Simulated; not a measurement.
**SnNH4Cl (SMILES [NH2][SnH2][Cl]) at wB97X/def2-SVP (core potential)**

Aim: the electronic atomisation energy of SnNH4Cl at wB97X/def2-SVP (core potential), from 5 runs. 

The results are computed with an electronic-structure code.

59 further runs of the same task are left out: 1 that didn't finish, 58 set aside as unsound or not needed.

### Step 1. The molecule

SnNH4Cl has 7 atoms, charge 0, and is taken as a singlet. As SMILES, `[NH2][SnH2][Cl]`. The shape is that of a PBE0-D4/def2-TZVP optimisation. This is one conformer, not always the lowest.

Bond lengths: N1–Sn2 2.002 Å, Sn2–Cl3 2.335 Å, N1–H4 1.009 Å, N1–H5 1.009 Å, Sn2–H6 1.700 Å, Sn2–H7 1.700 Å. Angles: N1–Sn2–Cl3 106.6°, N1–Sn2–H6 110.9°, N1–Sn2–H7 110.9°, Cl3–Sn2–H6 105.3°, Cl3–Sn2–H7 105.3°, Sn2–N1–H4 116.4°, Sn2–N1–H5 116.4°, H6–Sn2–H7 117.0°, H4–N1–H5 109.9°.

### Step 2. A single-point energy at wB97X/def2-SVP (core potential)

The input, in.yaml:

```yaml
crystal:
  periodic: [false, false, false]
  atoms:
    - {symbol: N, position_ang: [-0.972800, -0.020100, -0.835200]}
    - {symbol: Sn, position_ang: [0.562300, 0.041400, 0.449100]}
    - {symbol: Cl, position_ang: [0.846400, -2.133500, 1.251000]}
    - {symbol: H, position_ang: [-1.803500, 0.485500, -0.566500]}
    - {symbol: H, position_ang: [-0.756400, 0.165200, -1.803000]}
    - {symbol: H, position_ang: [0.172800, 0.976800, 1.814600]}
    - {symbol: H, position_ang: [2.012400, 0.416800, -0.355700]}
basis:
  gaussian: {orbitals: def2-SVP}
output: {orbitals: {seedname: orbitals}}
hamiltonian: {xc: {name: wB97X}}
accuracy: high
```

Launch:

```bash
$ dft run in.yaml --threads 1 --pin off --max-ram 3480MiB --events-out events.jsonl --progress --plain --runs-dir runs
```

The log of the run:

```text
Warning: RAYON_NUM_THREADS=1 ignored (pool sized by the plan → 1); use --threads N
Functional definition: wB97X
  name "wB97X"
  parameter omega = 0.3/bohr
  parameter cx = 0.157706
  parameter cx1 = 0.726479
  parameter cx2 = 1.04760
  parameter cx3 = -5.70635
  parameter cx4 = 13.2794
  parameter css1 = -4.33879
  parameter css2 = 18.2308
  parameter css3 = -31.7430
  parameter css4 = 17.2901
  parameter cos1 = 2.37031
  parameter cos2 = -11.3995
  parameter cos3 = 6.58405
  parameter cos4 = -3.78132
  exchange = spin_sum(e_x_unif_sr(omega)*poly(b97_u_x, 1 - cx, cx1, cx2, cx3, cx4)) + cx*exact_x_sr(omega)
      + exact_x_lr(omega)
  correlation = spin_sum(e_c_pw_same_spin*poly(b97_u_same, 1, css1, css2, css3, css4))
      + integral(e_c_pw_opposite_spin*poly(b97_u_opposite, 1, cos1, cos2, cos3, cos4))
1811 factors; integrals over basis functions are off by at most 3.6e-9 eV
354 factors; integrals over basis functions are off by at most 1.8e-9 eV
mean field evaluation 1: about -19901.2496 eV, gradient 4.5e1 eV
mean field evaluation 2: about -19900.9266 eV, gradient 4.7e1 eV
mean field evaluation 4: about -19905.5549 eV, gradient 1.2e0 eV
mean field evaluation 8: about -19905.6203 eV, gradient 2.5e-2 eV
mean field evaluation 16: about -19905.6203 eV, gradient 2.8e-5 eV
mean field -19905.62027289 eV, -731.5180525147 hartree, gradient 5.8e-8 eV, S^2 0.000000; 0 other end points of the search recorded, 0 dependent functions left out
reference -19905.62026971 eV, -731.5180523977 hartree; 25, 25 occupied and 53, 53 virtual orbitals, 1811 factors
Total energy: -19905.62026971 eV, -731.5180523977 hartree
```

Wall time 11 s (1 thread of AMD EPYC 9R45 (Zen 5), shared host); peak memory 0.48 GiB.

### Step 3. The Cl atom at the same level

The input, in.yaml:

```yaml
basis:
  gaussian:
    orbitals: def2-SVP
crystal:
  periodic: [false, false, false]
  atoms:
    - symbol: Cl
      position_ang: [0.000000, 0.000000, 0.000000]
hamiltonian:
  xc: {name: wB97X}
magnetization:
  spin_polarized: true
  initial_magnetization: 1
accuracy: high
```

Run the same way, it converges to -459.99022 Eh (log not shown).

### Step 4. The H atom at the same level

The input, in.yaml:

```yaml
basis:
  gaussian: {orbitals: def2-SVP}
crystal:
  periodic: [false, false, false]
  atoms:
    - {symbol: H, position_ang: [0.000000, 0.000000, 0.000000]}
magnetization: {spin_polarized: true, initial_magnetization: 1}
hamiltonian: {xc: {name: wB97X}}
accuracy: high
```

Run the same way, it converges to -0.50060 Eh (log not shown).

### Step 5. The N atom, same level

The input, in.yaml:

```yaml
crystal:
  periodic: [false, false, false]
  atoms:
    - {symbol: N, position_ang: [0.000000, 0.000000, 0.000000]}
basis:
  gaussian:
    orbitals: def2-SVP
magnetization:
  spin_polarized: true
  initial_magnetization: 3
hamiltonian:
  xc: {name: wB97X}
accuracy: high
```

Launch:

```bash
$ dft run in.yaml --threads 1 --pin off --max-ram 3480MiB --events-out events.jsonl --progress --plain --runs-dir runs
```

The log of the run:

```text
Warning: RAYON_NUM_THREADS=1 ignored (pool sized by the plan → 1); use --threads N
[... 17 set-up lines as earlier in the session ...]
      + exact_x_lr(omega)
[... 1 set-up line as earlier in the session ...]
      + integral(e_c_pw_opposite_spin*poly(b97_u_opposite, 1, cos1, cos2, cos3, cos4))
95 factors; integrals over basis functions are off by at most 1.2e-9 eV
54 factors; integrals over basis functions are off by at most 8.9e-10 eV
mean field evaluation 1: about -1483.7268 eV, gradient 2.3e0 eV
mean field evaluation 2: about -1483.7545 eV, gradient 5.2e-1 eV
mean field evaluation 4: about -1483.7563 eV, gradient 1.3e-1 eV
mean field evaluation 8: about -1483.7565 eV, gradient 2.0e-6 eV
mean field -1483.75645170 eV, -54.5270438736 hartree, gradient 1.7e-9 eV, S^2 3.756077; 0 other end points of the search recorded, 0 dependent functions left out
reference -1483.75645113 eV, -54.5270438529 hartree; 5, 2 occupied and 9, 12 virtual orbitals, 95 factors
Total energy: -1483.75645113 eV, -54.5270438529 hartree
```

It took 0.6 s on 1 thread of AMD EPYC 9R45 (Zen 5), shared host; peak memory 0.14 GiB.

### Step 6. The Sn atom

The input, input.yaml:

```yaml
crystal:
  periodic: [false, false, false]
  atoms:
    - symbol: Sn
      position_ang: [0.000000, 0.000000, 0.000000]
basis:
  gaussian:
    orbitals: def2-SVP
magnetization:
  spin_polarized: true
  initial_magnetization: 2
hamiltonian:
  xc: {name: wB97X}
accuracy: high
```

Run the same way, it converges to -214.27734 Eh (log not shown).

### Step 7. What came out

Level: wB97X/def2-SVP (core potential).

```
                     quantity          value
       molecule: total energy  -731.51805 Eh
        molecule: HOMO energy       -9.83 eV
        molecule: LUMO energy        2.03 eV
      molecule: HOMO–LUMO gap       11.87 eV
        Cl atom: total energy  -459.99022 Eh
                Cl atom: ⟨S²⟩          0.752
         H atom: total energy    -0.50060 Eh
                 H atom: ⟨S²⟩          0.750
         N atom: total energy   -54.52704 Eh
                 N atom: ⟨S²⟩          3.756
        Sn atom: total energy  -214.27734 Eh
                Sn atom: ⟨S²⟩          2.002
electronic atomisation energy      19.620 eV
```

Taking the molecule apart into free atoms costs 19.62 eV (452 kcal/mol), before zero-point energy and without spin-orbit coupling.
